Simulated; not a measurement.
# Al2N3: one candidate structure, part 2 of 2

Where does Al2N3 go from the start given, A-type sesquioxide type (P-3m1, No. 164)?

DFT PBE, scalar-relativistic, plane waves, PAW. Earlier steps stand in the parts before.

### 4 Full relaxation

input.yaml

```yaml
crystal:
  lattice:
    - [3.1118090798, 0.0, 0.0]
    - [-1.5559045399, 2.6949057149, 0.0]
    - [0.0, 0.0, 5.6464482293]
  atoms:
    - { symbol: Al, position: [0.3333333333, 0.6666666667, 0.2277546221] }
    - { symbol: Al, position: [0.6666666667, 0.3333333333, 0.7722453779] }
    - { symbol: "N", position: [0.0, 0.0, 0.0] }
    - { symbol: "N", position: [0.3333333333, 0.6666666667, 0.661985214] }
    - { symbol: "N", position: [0.6666666667, 0.3333333333, 0.338014786] }
basis:
  ecutwfc: 420
kpoints:
  mp_grid: { grid: [12, 12, 8] }
hamiltonian:
  xc: pbe
scf:
  occupations: { method: gaussian, width: 0.1 }
output:
  forces: true
  stress: true
  eigenvalues: true
relax:
  adjacent_minimum: "off"
  f_tol: 0.01
  max_steps: 80
  cell: { stress_tol: 0.05 }
```

Launch:

```
$ dft run input.yaml --threads 1 --pin off --max-ram 2560MiB --backend cpu --events-out ev --progress --plain --runs-dir out
```

The log of the run:

```text
Warning: RAYON_NUM_THREADS=1 ignored (pool sized by the plan → 1); use --threads N
[... 9 set-up lines as earlier in the session ...]
Crystal: 5 atoms, lattice volume = 47.351 Å³
Basis set: ecut = 420 eV, 931 PW (Γ), exchange–correlation on 48×48×80 points (8 copies of the dense FFT grid, shifted against one another)
Bands: 16, of which v1, the nominal top of the filled ones, is band 11 counted from 1 (10 counted from 0)
[... 1 set-up line as earlier in the session ...]
Space group: P-3m1 (ITA 164), of the structure as read, at distance tolerance 3.6e-5 Å
k-points: 131 of 1152
[... 8 set-up lines as earlier in the session ...]
SCF iter   1: F=—  HF=-2226.498451 eV  |F-HF|=—  |Δ(HF+E_count)|=         —  Δρ=1.05e-2  dr2=8.33e-2  ethr=1.77e-3  ⟨swp⟩=5.5  Hψ=12031  notcnv=0
preconditioner: auto → Kerker (q_TF=auto, 2.383 Å⁻¹)  [metal: Δε(μ)=0.023 eV  Ē_g=12.627 eV  σ=0.100 eV  W_gap=0.13  n_scr=10 (ndim 8)  ℏωp=24.7 eV  f_vac=0.000  D(μ)=2.68/eV (n_scr^D=22)]
SCF iter   2: F=—  HF=-2226.491666 eV  |F-HF|=—  |Δ(HF+E_count)|=   6.78e-3  Δρ=4.76e-3  dr2=2.44e-2  ethr=3.97e-4  ⟨swp⟩=1.0  Hψ=3144  notcnv=0
SCF iter   3: F=—  HF=-2226.488834 eV  |F-HF|=—  |Δ(HF+E_count)|=   2.83e-3  Δρ=1.11e-3  dr2=1.44e-3  ethr=1.16e-4  ⟨swp⟩=1.0  Hψ=1994  notcnv=0
SCF iter   4: F=—  HF=-2226.488506 eV  |F-HF|=—  |Δ(HF+E_count)|=   3.29e-4  Δρ=2.61e-4  dr2=8.40e-5  ethr=6.84e-6  ⟨swp⟩=2.0  Hψ=3043  notcnv=0
SCF iter   5: F=—  HF=-2226.488521 eV  |F-HF|=—  |Δ(HF+E_count)|=   1.48e-5  Δρ=8.01e-5  dr2=5.22e-6  ethr=4.00e-7  ⟨swp⟩=2.1  Hψ=3050  notcnv=0
SCF iter   6: F=—  HF=-2226.488521 eV  |F-HF|=—  |Δ(HF+E_count)|=   6.82e-7  Δρ=2.19e-5  dr2=2.57e-7  ethr=2.49e-8  ⟨swp⟩=2.3  Hψ=3397  notcnv=0
SCF iter   7: F=-2226.488522 eV  HF=-2226.488521 eV  |F-HF|=1.60e-8  |Δ(HF+E_count)|=   2.58e-7  Δρ=6.38e-6  dr2=2.10e-8  ethr=4.76e-10  ⟨swp⟩=7.4  Hψ=10992  notcnv=0
SCF 1 converged in 7 iterations: F = -2226.488522 eV  dr2 = 2.10e-8
relax step   1: F+E_penalty+E_count = -2226.48852150 eV  Δ(F+E_penalty+E_count) = +0.000e0 eV  max|allowed force component| = 5.262e-2 eV/Å  Δτ_max = 0.0000 Å  P = +0.134 GPa  Ω = 47.351 Å³  (7 SCF iters, dr2 threshold 1.00e-7 eV, accepted)
Crystal: 5 atoms, lattice volume = 47.422 Å³
[... 2 set-up lines as earlier in the session ...]
iter 1 solved again at ethr=9.89e-7 eV; its pass at ethr=3.10e-3 eV (dr2=2.08e-4 eV) is discarded
SCF iter   1: F=—  HF=-2226.488642 eV  |F-HF|=—  |Δ(HF+E_count)|=         —  Δρ=9.91e-4  dr2=2.14e-4  ethr=9.89e-7  ⟨swp⟩=1.0  Hψ=10483  notcnv=0
preconditioner: auto → Kerker (q_TF=auto, 2.382 Å⁻¹)  [metal: Δε(μ)=0.003 eV  Ē_g=12.633 eV  σ=0.100 eV  W_gap=0.02  n_scr=10 (ndim 8)  ℏωp=24.7 eV  f_vac=0.000  D(μ)=2.95/eV (n_scr^D=36)]
SCF iter   2: F=—  HF=-2226.488638 eV  |F-HF|=—  |Δ(HF+E_count)|=   3.45e-6  Δρ=4.63e-4  dr2=4.60e-5  ethr=9.89e-7  ⟨swp⟩=1.0  Hψ=2096  notcnv=0
SCF iter   3: F=—  HF=-2226.488634 eV  |F-HF|=—  |Δ(HF+E_count)|=   4.39e-6  Δρ=7.59e-5  dr2=1.78e-6  ethr=2.19e-7  ⟨swp⟩=2.8  Hψ=3441  notcnv=0
iter 4 did not close the SCF: its close was put off for the readings that it lacked (scf_convergence_deferred on its scf_iter line)
SCF iter   4: F=-2226.488634 eV  HF=-2226.488634 eV  |F-HF|=1.56e-8  |Δ(HF+E_count)|=   7.24e-8  Δρ=1.12e-5  dr2=6.53e-8  ethr=8.48e-9  ⟨swp⟩=2.3  Hψ=3039  notcnv=0
iter 5 did not close the SCF: its close was put off for the readings that it lacked (scf_convergence_deferred on its scf_iter line)
SCF iter   5: F=-2226.488634 eV  HF=-2226.488634 eV  |F-HF|=2.77e-9  |Δ(HF+E_count)|=   2.84e-9  Δρ=3.89e-6  dr2=5.94e-9  ethr=3.11e-10  ⟨swp⟩=2.1  Hψ=3307  notcnv=0
SCF iter   6: F=-2226.488634 eV  HF=-2226.488634 eV  |F-HF|=2.01e-10  |Δ(HF+E_count)|=  3.42e-10  Δρ=8.73e-7  dr2=6.65e-10  ethr=2.83e-11  ⟨swp⟩=1.5  Hψ=6302  notcnv=0
SCF 2 converged in 6 iterations: F = -2226.488634 eV  dr2 = 6.65e-10
relax step   2: F+E_penalty+E_count = -2226.48863410 eV  Δ(F+E_penalty+E_count) = -1.126e-4 eV  max|allowed force component| = 2.191e-2 eV/Å  Δτ_max = 0.0041 Å  P = +0.039 GPa  Ω = 47.422 Å³  energy of the carried Pulay correction = -2.742e-4 eV  (6 SCF iters, dr2 threshold 3.76e-7 eV, accepted)
Crystal: 5 atoms, lattice volume = 47.497 Å³
iter 1 solved again at ethr=5.46e-7 eV; its pass at ethr=3.10e-3 eV (dr2=1.15e-4 eV) is discarded
SCF iter   1: F=—  HF=-2226.488474 eV  |F-HF|=—  |Δ(HF+E_count)|=         —  Δρ=6.82e-4  dr2=1.16e-4  ethr=5.46e-7  ⟨swp⟩=2.4  Hψ=11562  notcnv=0
preconditioner: auto → Kerker (q_TF=auto, 2.381 Å⁻¹)  [metal: Δε(μ)=0.005 eV  Ē_g=12.623 eV  σ=0.100 eV  W_gap=0.03  n_scr=10 (ndim 8)  ℏωp=24.7 eV  f_vac=0.000  D(μ)=2.99/eV (n_scr^D=36)]
SCF iter   2: F=—  HF=-2226.488488 eV  |F-HF|=—  |Δ(HF+E_count)|=   1.36e-5  Δρ=3.29e-4  dr2=3.09e-5  ethr=5.46e-7  ⟨swp⟩=1.9  Hψ=2980  notcnv=0
SCF iter   3: F=—  HF=-2226.488483 eV  |F-HF|=—  |Δ(HF+E_count)|=   4.50e-6  Δρ=5.50e-5  dr2=1.63e-6  ethr=1.47e-7  ⟨swp⟩=2.4  Hψ=3193  notcnv=0
iter 4 did not close the SCF: its close was put off for the readings that it lacked (scf_convergence_deferred on its scf_iter line)
SCF iter   4: F=-2226.488483 eV  HF=-2226.488483 eV  |F-HF|=1.37e-8  |Δ(HF+E_count)|=   4.86e-8  Δρ=9.62e-6  dr2=6.87e-8  ethr=7.78e-9  ⟨swp⟩=2.0  Hψ=3076  notcnv=0
iter 5 did not close the SCF: its close was put off for the readings that it lacked (scf_convergence_deferred on its scf_iter line)
SCF iter   5: F=-2226.488483 eV  HF=-2226.488483 eV  |F-HF|=3.34e-9  |Δ(HF+E_count)|=   1.18e-8  Δρ=2.77e-6  dr2=9.68e-9  ethr=3.27e-10  ⟨swp⟩=2.2  Hψ=3248  notcnv=0
SCF iter   6: F=-2226.488483 eV  HF=-2226.488483 eV  |F-HF|=5.95e-10  |Δ(HF+E_count)|=   1.08e-9  Δρ=9.18e-7  dr2=1.15e-9  ethr=4.61e-11  ⟨swp⟩=1.3  Hψ=6134  notcnv=0
SCF 3 converged in 6 iterations: F = -2226.488483 eV  dr2 = 1.15e-9
relax step   3: F+E_penalty+E_count = -2226.48848332 eV  Δ(F+E_penalty+E_count) = +1.508e-4 eV  max|allowed force component| = 3.560e-3 eV/Å  Δτ_max = 0.0026 Å  P = -0.044 GPa  Ω = 47.497 Å³  energy of the carried Pulay correction = -5.612e-4 eV  (6 SCF iters, dr2 threshold 1.99e-7 eV, accepted)
Initial wavefunctions: pseudopotential atomic-orbital guess (no wavefunctions were taken with the density)
iter 1 solved again at ethr=1.71e-8 eV; its pass at ethr=3.10e-3 eV (dr2=3.60e-6 eV) is discarded
SCF iter   1: F=—  HF=-2226.488931 eV  |F-HF|=—  |Δ(HF+E_count)|=         —  Δρ=1.80e-5  dr2=2.24e-8  ethr=1.71e-8  ⟨swp⟩=3.3  Hψ=17968  notcnv=0
preconditioner: auto → Kerker (q_TF=auto, 2.381 Å⁻¹)  [metal: Δε(μ)=0.005 eV  Ē_g=12.624 eV  σ=0.100 eV  W_gap=0.03  n_scr=10 (ndim 8)  ℏωp=24.7 eV  f_vac=0.000  D(μ)=2.99/eV (n_scr^D=36)]
SCF iter   2: F=—  HF=-2226.488966 eV  |F-HF|=—  |Δ(HF+E_count)|=   3.51e-5  Δρ=9.37e-6  dr2=5.56e-9  ethr=1.07e-10  ⟨swp⟩=2.0  Hψ=3502  notcnv=0
SCF iter   3: F=—  HF=-2226.488966 eV  |F-HF|=—  |Δ(HF+E_count)|=   2.52e-8  Δρ=1.29e-6  dr2=5.49e-10  ethr=2.65e-11  ⟨swp⟩=2.0  Hψ=3486  notcnv=0
SCF iter   4: F=—  HF=-2226.488966 eV  |F-HF|=—  |Δ(HF+E_count)|=  3.59e-10  Δρ=2.65e-7  dr2=1.27e-10  ethr=2.61e-12  ⟨swp⟩=2.0  Hψ=3420  notcnv=0
iter 5 did not close the SCF: its close was put off for the readings that it lacked (scf_convergence_deferred on its scf_iter line)
SCF iter   5: F=-2226.488966 eV  HF=-2226.488966 eV  |F-HF|=1.32e-11  |Δ(HF+E_count)|=  9.55e-12  Δρ=1.19e-7  dr2=2.42e-11  ethr=1.00e-12  ⟨swp⟩=1.0  Hψ=2096  notcnv=0
SCF iter   6: F=-2226.488966 eV  HF=-2226.488966 eV  |F-HF|=0.00e0  |Δ(HF+E_count)|=  1.36e-12  Δρ=2.20e-8  dr2=1.69e-13  ethr=1.00e-12  ⟨swp⟩=3.0  Hψ=6880  notcnv=0
SCF 4 converged in 6 iterations: F = -2226.488966 eV  dr2 = 1.69e-13
relax step   4: F+E_penalty+E_count = -2226.48896569 eV  Δ(F+E_penalty+E_count) = -4.824e-4 eV  max|allowed force component| = 3.610e-3 eV/Å  Δτ_max = 0.0000 Å  P = -0.024 GPa  Ω = 47.497 Å³  stress off target by 1.03e-1 GPa  SCF on the basis re-selected at this cell (its energy is not comparable with the rows above)  (6 SCF iters)
basis re-selected at this cell: Δ(F+E_penalty+E_count) = -4.824e-4 eV, ΔP = +0.019 GPa vs the last step (what re-selecting the basis moved, of the pressure what is left beyond the Pulay correction that the steps carried, after the strain that the cell walked since its last selection, with what the two solves' SCF thresholds leave and, on support functions, any second-order correction that the steps lacked; it is no measure of the basis error at this ecutwfc). This SCF's stress stands 1.03e-1 GPa from its target on what of the cell is left free (relax.cell.stress_tol is 5.00e-2 GPa) and its largest allowed force component is 3.61e-3 eV/Å (relax.f_tol is 1.00e-2 eV/Å): not within both, so this SCF does not close the relaxation
Crystal: 5 atoms, lattice volume = 47.485 Å³
iter 1 solved again at ethr=1.03e-8 eV; its pass at ethr=3.10e-3 eV (dr2=2.16e-6 eV) is discarded
SCF iter   1: F=—  HF=-2226.488971 eV  |F-HF|=—  |Δ(HF+E_count)|=         —  Δρ=8.93e-5  dr2=2.41e-6  ethr=1.03e-8  ⟨swp⟩=2.2  Hψ=11859  notcnv=0
preconditioner: auto → Kerker (q_TF=auto, 2.381 Å⁻¹)  [metal: Δε(μ)=0.007 eV  Ē_g=12.622 eV  σ=0.100 eV  W_gap=0.04  n_scr=10 (ndim 8)  ℏωp=24.7 eV  f_vac=0.000  D(μ)=2.98/eV (n_scr^D=36)]
SCF iter   2: F=—  HF=-2226.489005 eV  |F-HF|=—  |Δ(HF+E_count)|=   3.37e-5  Δρ=4.20e-5  dr2=5.55e-7  ethr=1.03e-8  ⟨swp⟩=2.0  Hψ=3223  notcnv=0
SCF iter   3: F=—  HF=-2226.489005 eV  |F-HF|=—  |Δ(HF+E_count)|=   5.35e-8  Δρ=8.20e-6  dr2=2.76e-8  ethr=2.64e-9  ⟨swp⟩=2.1  Hψ=3373  notcnv=0
iter 4 did not close the SCF: its close was put off for the readings that it lacked (scf_convergence_deferred on its scf_iter line)
SCF iter   4: F=-2226.489005 eV  HF=-2226.489005 eV  |F-HF|=7.49e-10  |Δ(HF+E_count)|=   5.44e-9  Δρ=1.50e-6  dr2=7.67e-10  ethr=1.31e-10  ⟨swp⟩=1.7  Hψ=2759  notcnv=0
iter 5 did not close the SCF: its close was put off for the readings that it lacked (scf_convergence_deferred on its scf_iter line)
SCF iter   5: F=-2226.489005 eV  HF=-2226.489005 eV  |F-HF|=7.00e-11  |Δ(HF+E_count)|=  7.74e-10  Δρ=3.45e-7  dr2=5.93e-11  ethr=3.65e-12  ⟨swp⟩=2.4  Hψ=3287  notcnv=0
SCF iter   6: F=-2226.489005 eV  HF=-2226.489005 eV  |F-HF|=1.82e-12  |Δ(HF+E_count)|=  8.05e-11  Δρ=8.96e-8  dr2=5.30e-12  ethr=1.00e-12  ⟨swp⟩=1.1  Hψ=5328  notcnv=0
SCF 5 converged in 6 iterations: F = -2226.489005 eV  dr2 = 5.30e-12
relax step   5: F+E_penalty+E_count = -2226.48900461 eV  Δ(F+E_penalty+E_count) = -3.892e-5 eV  max|allowed force component| = 3.152e-3 eV/Å  Δτ_max = 0.0002 Å  P = +0.006 GPa  Ω = 47.485 Å³  energy of the carried Pulay correction = +3.010e-5 eV  (6 SCF iters, dr2 threshold 2.66e-8 eV, accepted)
iter 1 solved again at ethr=1.61e-8 eV; its pass at ethr=3.10e-3 eV (dr2=3.38e-6 eV) is discarded
SCF iter   1: F=—  HF=-2226.488974 eV  |F-HF|=—  |Δ(HF+E_count)|=         —  Δρ=3.16e-6  dr2=6.95e-10  ethr=1.61e-8  ⟨swp⟩=3.3  Hψ=18003  notcnv=0
SCF iter   2: F=—  HF=-2226.489008 eV  |F-HF|=—  |Δ(HF+E_count)|=   3.34e-5  Δρ=1.58e-6  dr2=1.64e-10  ethr=3.31e-12  ⟨swp⟩=3.2  Hψ=4697  notcnv=0
SCF iter   3: F=—  HF=-2226.489008 eV  |F-HF|=—  |Δ(HF+E_count)|=  5.29e-10  Δρ=9.01e-7  dr2=6.10e-11  ethr=1.00e-12  ⟨swp⟩=1.0  Hψ=2096  notcnv=0
iter 4 did not close the SCF: its close was put off for the readings that it lacked (scf_convergence_deferred on its scf_iter line)
SCF iter   4: F=-2226.489008 eV  HF=-2226.489008 eV  |F-HF|=1.82e-12  |Δ(HF+E_count)|=  2.64e-10  Δρ=6.88e-8  dr2=3.39e-12  ethr=1.00e-12  ⟨swp⟩=2.0  Hψ=3395  notcnv=0
iter 5 did not close the SCF: its close was put off for the readings that it lacked (scf_convergence_deferred on its scf_iter line)
SCF iter   5: F=-2226.489008 eV  HF=-2226.489008 eV  |F-HF|=1.36e-12  |Δ(HF+E_count)|=  4.55e-13  Δρ=2.99e-8  dr2=5.29e-13  ethr=1.00e-12  ⟨swp⟩=1.0  Hψ=2096  notcnv=0
iter 6 did not close the SCF: its close was put off for the readings that it lacked (scf_convergence_deferred on its scf_iter line)
SCF iter   6: F=-2226.489008 eV  HF=-2226.489008 eV  |F-HF|=9.09e-13  |Δ(HF+E_count)|=  1.36e-12  Δρ=1.12e-8  dr2=4.51e-14  ethr=1.00e-12  ⟨swp⟩=1.0  Hψ=2096  notcnv=0
iter 7 did not close the SCF: its close was put off for the readings that it lacked (scf_convergence_deferred on its scf_iter line)
SCF iter   7: F=-2226.489008 eV  HF=-2226.489008 eV  |F-HF|=0.00e0  |Δ(HF+E_count)|=  9.09e-13  Δρ=2.84e-9  dr2=1.97e-15  ethr=1.00e-12  ⟨swp⟩=1.0  Hψ=2096  notcnv=0
SCF iter   8: F=-2226.489008 eV  HF=-2226.489008 eV  |F-HF|=0.00e0  |Δ(HF+E_count)|=    0.00e0  Δρ=8.26e-10  dr2=1.27e-16  ethr=1.00e-12  ⟨swp⟩=1.0  Hψ=4716  notcnv=0
SCF 6 converged in 8 iterations: F = -2226.489008 eV  dr2 = 1.27e-16
relax step   6: F+E_penalty+E_count = -2226.48900753 eV  Δ(F+E_penalty+E_count) = -2.924e-6 eV  max|allowed force component| = 3.157e-3 eV/Å  Δτ_max = 0.0000 Å  P = +0.006 GPa  Ω = 47.485 Å³  stress off target by 1.13e-2 GPa  SCF on the basis re-selected at this cell (its energy is not comparable with the rows above)  (8 SCF iters)
basis re-selected at this cell: Δ(F+E_penalty+E_count) = -2.924e-6 eV, ΔP = -0.000 GPa vs the last step (what re-selecting the basis moved, of the pressure what is left beyond the Pulay correction that the steps carried, after the strain that the cell walked since its last selection, with what the two solves' SCF thresholds leave and, on support functions, any second-order correction that the steps lacked; it is no measure of the basis error at this ecutwfc). This SCF's stress stands 1.13e-2 GPa from its target on what of the cell is left free (relax.cell.stress_tol is 5.00e-2 GPa) and its largest allowed force component is 3.16e-3 eV/Å (relax.f_tol is 1.00e-2 eV/Å): within both
SCF converged after 8 iterations
Free energy (F): -2226.489008 eV
Harris-Foulkes:  -2226.489008 eV  (|F-HF|=0.00e0)
Internal energy: -2226.474103 eV  (E = F + TS)
E sigma→0 (E₀):  -2226.481555 eV
Entropy (-TS):   -0.014905 eV (-2.981 meV/atom)
Fermi energy:    8.128801 eV
--- Per-component energies (eV) ---
  E_band       = 42.217226
  E_kinetic    = 438.712879
  E_local      = -553.452933  (includes V_loc(G=0)·N_el)
  E_nonlocal   = 157.732999
  E_hartree    = 175.065594
  E_xc         = -260.455323
  E_vxc        = -288.028246  (∫ρ·V_xc dr)
  E_paw        = -1315.019661  (= ΣΔE_a)
  E_vpaw       = -62.878935  (= ΣTr[D̂ρ^β])
  E_aug_tail   = 0.000274  (compensation charges beyond the density's cutoff)
  E_ewald      = -869.057932
  E_smearing   = -0.014905  (= −TS)
  E_closure    = -0.000000  (closes the sum)
  Σ components = -2226.489008   (vs F -2226.489008, Δ=0.00e0)
--- Forces (eV/Å), atoms counted from 1 ---
  atom   1  Al    -0.00000000     0.00000000     0.00315686
  atom   2  Al     0.00000000    -0.00000000    -0.00315686
  atom   3  N      0.00000000     0.00000000     0.00000000
  atom   4  N      0.00000000     0.00000000     0.00051998
  atom   5  N     -0.00000000    -0.00000000    -0.00051998
  max |Σ_I F_I| component: 3.70e-17 eV/Å
--- Stress (GPa, compression-positive) ---
        0.011291       0.000000      -0.000000
        0.000000       0.011291      -0.000000
       -0.000000      -0.000000      -0.004261
  P = ⅓ Tr σ = 0.0061 GPa (0.061 kbar)
--- Band table (eV; the first three rows and the last of 131) ---
  k-point 0: bands = ["-8.5659", "-5.8200", "-5.1914", "4.7116", "4.9420", "6.4038", "6.4038", "6.6192", "6.6192", "8.0027", "8.0027", "9.7203", "13.5556", "15.6995", "15.8436", "18.7656"]
  k-point 1: bands = ["-8.5149", "-6.2052", "-4.8037", "4.0604", "5.6210", "6.3385", "6.3385", "6.7167", "6.7167", "7.9640", "7.9640", "9.5591", "13.6260", "15.4829", "16.1616", "18.6372"]
  k-point 2: bands = ["-8.3643", "-6.7533", "-4.2697", "3.3978", "6.2514", "6.2514", "6.3940", "6.8946", "6.8946", "7.8570", "7.8570", "9.1358", "13.7453", "15.4087", "16.5096", "18.4061"]
  k-point 130: bands = ["-5.2511", "-5.2511", "-5.0528", "1.9121", "1.9121", "2.3227", "5.6766", "5.7788", "5.7788", "7.3105", "7.3321", "7.3321", "16.7787", "16.7787", "18.9550", "19.7602"]
--- Relaxed structure (4 steps of the walk, 4 accepted, 2 SCFs on fresh bases) ---
  F+E_penalty+E_count = -2226.48900753 eV   max|allowed force component| = 3.157e-3 eV/Å   (the final SCF, on the basis selected at the relaxed cell)
  cell:  # Å, volume = 47.4851 Å³
    - [3.1124019750999867, -4.4175167513988326e-33, 6.066539766995087e-19]
    - [-1.5562009875499934, 2.69541917722545, -3.033269883497527e-19]
    - [1.100787414859932e-18, 4.609018556202133e-33, 5.66024492475983]
  atoms:
    - { symbol: Al, position: [0.3333333333333333, 0.6666666666666666, 0.22739605066575486] }
    - { symbol: Al, position: [0.6666666666666665, 0.3333333333333333, 0.7726039493342453] }
    - { symbol: N, position: [-1.824584532304652e-34, -1.0719836692778272e-35, -9.60074482627387e-22] }
    - { symbol: N, position: [0.3333333333333333, 0.6666666666666666, 0.6632017736990597] }
    - { symbol: N, position: [0.6666666666666665, 0.3333333333333333, 0.3367982263009405] }
```

Run time: 31 s. Hardware: 1 thread of Intel Xeon Platinum 8488C (Sapphire Rapids), shared host; peak memory 0.42 GiB.

The steps of the relaxation:

| step | energy from step 1 (eV/cell) | largest force component (eV/Å) | pressure (GPa) | volume (Å³) |
| --- | --- | --- | --- | --- |
| 1 | 0.0000 | 0.0526 | 0.13 | 47.35 |
| 2 | -0.0001 | 0.0219 | 0.04 | 47.42 |
| 3 | 0.0000 | 0.0036 | -0.04 | 47.50 |
| 4 | -0.0004 | 0.0036 | -0.02 | 47.50 |
| 5 | -0.0005 | 0.0032 | 0.01 | 47.49 |
| 6 | -0.0005 | 0.0032 | 0.01 | 47.49 |

Step 1 is the start. Steps 4, 6 each repeat the geometry before them on a plane-wave basis chosen anew, so the energy can jump there without any move.

|  | before | after | change |
| --- | --- | --- | --- |
| a (Å) | 3.112 | 3.112 | 0.0 % |
| b (Å) | 3.112 | 3.112 | 0.0 % |
| c (Å) | 5.646 | 5.660 | +0.2 % |
| volume (Å³/atom) | 9.47 | 9.50 | +0.3 % |
| shortest distance (Å) | 1.901 | 1.901 | 0.0 % |
| space group (0.01 Å) | P-3m1 | P-3m1 | same |

Forces and stress were held to the start's 12 operations: a distortion of lower symmetry was not tested.

### 5 Changing settings: ecutwfc 36.7 Ry, lower_state_search light

input.yaml

```yaml
crystal:
  lattice:
    - [3.1124019751, 0.0, 0.0]
    - [-1.5562009875, 2.6954191772, 0.0]
    - [0.0, 0.0, 5.6602449248]
  atoms:
    - { symbol: Al, position: [0.3333333333, 0.6666666667, 0.2273960507] }
    - { symbol: Al, position: [0.6666666667, 0.3333333333, 0.7726039493] }
    - { symbol: "N", position: [0.0, 0.0, 0.0] }
    - { symbol: "N", position: [0.3333333333, 0.6666666667, 0.6632017737] }
    - { symbol: "N", position: [0.6666666667, 0.3333333333, 0.3367982263] }
basis:
  ecutwfc: "36.7 Ry"
kpoints:
  mp_grid: { grid: [12, 12, 8] }
hamiltonian:
  xc: pbe
scf:
  occupations: { method: gaussian, width: 0.1 }
  lower_state_search: light
output:
  forces: true
  eigenvalues: true
  stress: true
```

Launch:

```
$ dft run input.yaml --threads 1 --pin off --max-ram 2560MiB --backend cpu --events-out ev --progress --plain --runs-dir out
```

The log of the run, shortened:

```text
Warning: RAYON_NUM_THREADS=1 ignored (pool sized by the plan → 1); use --threads N
[...]
[... 4 set-up lines as earlier in the session ...]
[...]
Crystal: 5 atoms, lattice volume = 47.485 Å³
Basis set: ecut = 499.3289376138798 eV, 1209 PW (Γ), exchange–correlation on 48×48×90 points (8 copies of the dense FFT grid, shifted against one another)
Bands: 16, of which v1, the nominal top of the filled ones, is band 11 counted from 1 (10 counted from 0)
[... 2 set-up lines as earlier in the session ...]
k-points: 131 of 1152
[...]
SCF iter   1: F=—  HF=-2226.513658 eV  |F-HF|=—  |Δ(HF+E_count)|=         —  Δρ=1.09e-2  dr2=8.89e-2  ethr=1.77e-3  ⟨swp⟩=5.5  Hψ=12036  notcnv=0
[...]
SCF converged after 7 iterations
Free energy (F): -2226.503192 eV
[...]
E sigma→0 (E₀):  -2226.495743 eV
Entropy (-TS):   -0.014897 eV (-2.979 meV/atom)
Fermi energy:    8.129114 eV
[...]
--- Forces (eV/Å), atoms counted from 1 ---
  atom   1  Al    -0.00000000    -0.00000000     0.00383738
  atom   2  Al     0.00000000     0.00000000    -0.00383738
  atom   3  N      0.00000000     0.00000000     0.00000000
  atom   4  N     -0.00000000    -0.00000000     0.00101511
  atom   5  N      0.00000000     0.00000000    -0.00101511
[...]
--- Stress (GPa, compression-positive) ---
        0.004963       0.000000      -0.000000
        0.000000       0.004963      -0.000000
       -0.000000      -0.000000       0.012191
  P = ⅓ Tr σ = 0.0074 GPa (0.074 kbar)
--- Band table (eV; the first three rows and the last of 131) ---
  k-point 0: bands = ["-8.5651", "-5.8190", "-5.1902", "4.7124", "4.9428", "6.4035", "6.4035", "6.6192", "6.6192", "8.0030", "8.0030", "9.7210", "13.5565", "15.6999", "15.8443", "18.7655"]
[...]
```

It took 7 s on 1 thread of Intel Xeon Platinum 8488C (Sapphire Rapids), shared host; peak memory 0.42 GiB.

```tsv
run	ending	energy change	pressure (GPa)	gap (eV)	force (eV/Å)	cycles	time
step 4	converged	0	0.0	0.00	0.00	-	31 s
variant	converged	-2.8 meV/atom	0.0	0.00	0.00	7	7 s
```


### 6 Results

The summary covers parts 1 to 2. Changes of volume or cell count from the first structure of part 1.

Formation energies count from the elements, computed with the same settings in runs not shown here.

| quantity | value |
| --- | --- |
| cell | a = 3.112 Å, b = 3.112 Å, c = 5.660 Å, α = 90.00°, β = 90.00°, γ = 120.00° |
| space group | P-3m1 (No. 164) |
| volume | 9.50 Å³/atom |
| gap on the mesh | none (metal) |
| formation energy from the elements | +0.113 eV/atom |

In words: The space group stayed P-3m1, and from the first guess the volume went from 10.02 to 9.50 Å³/atom. The formation energy of +0.11 eV/atom is positive, so the elements lie lower than this structure; another structure of the compound can lie lower. The final runs have no spin polarisation, so no magnetic state was tried and one may lie lower.
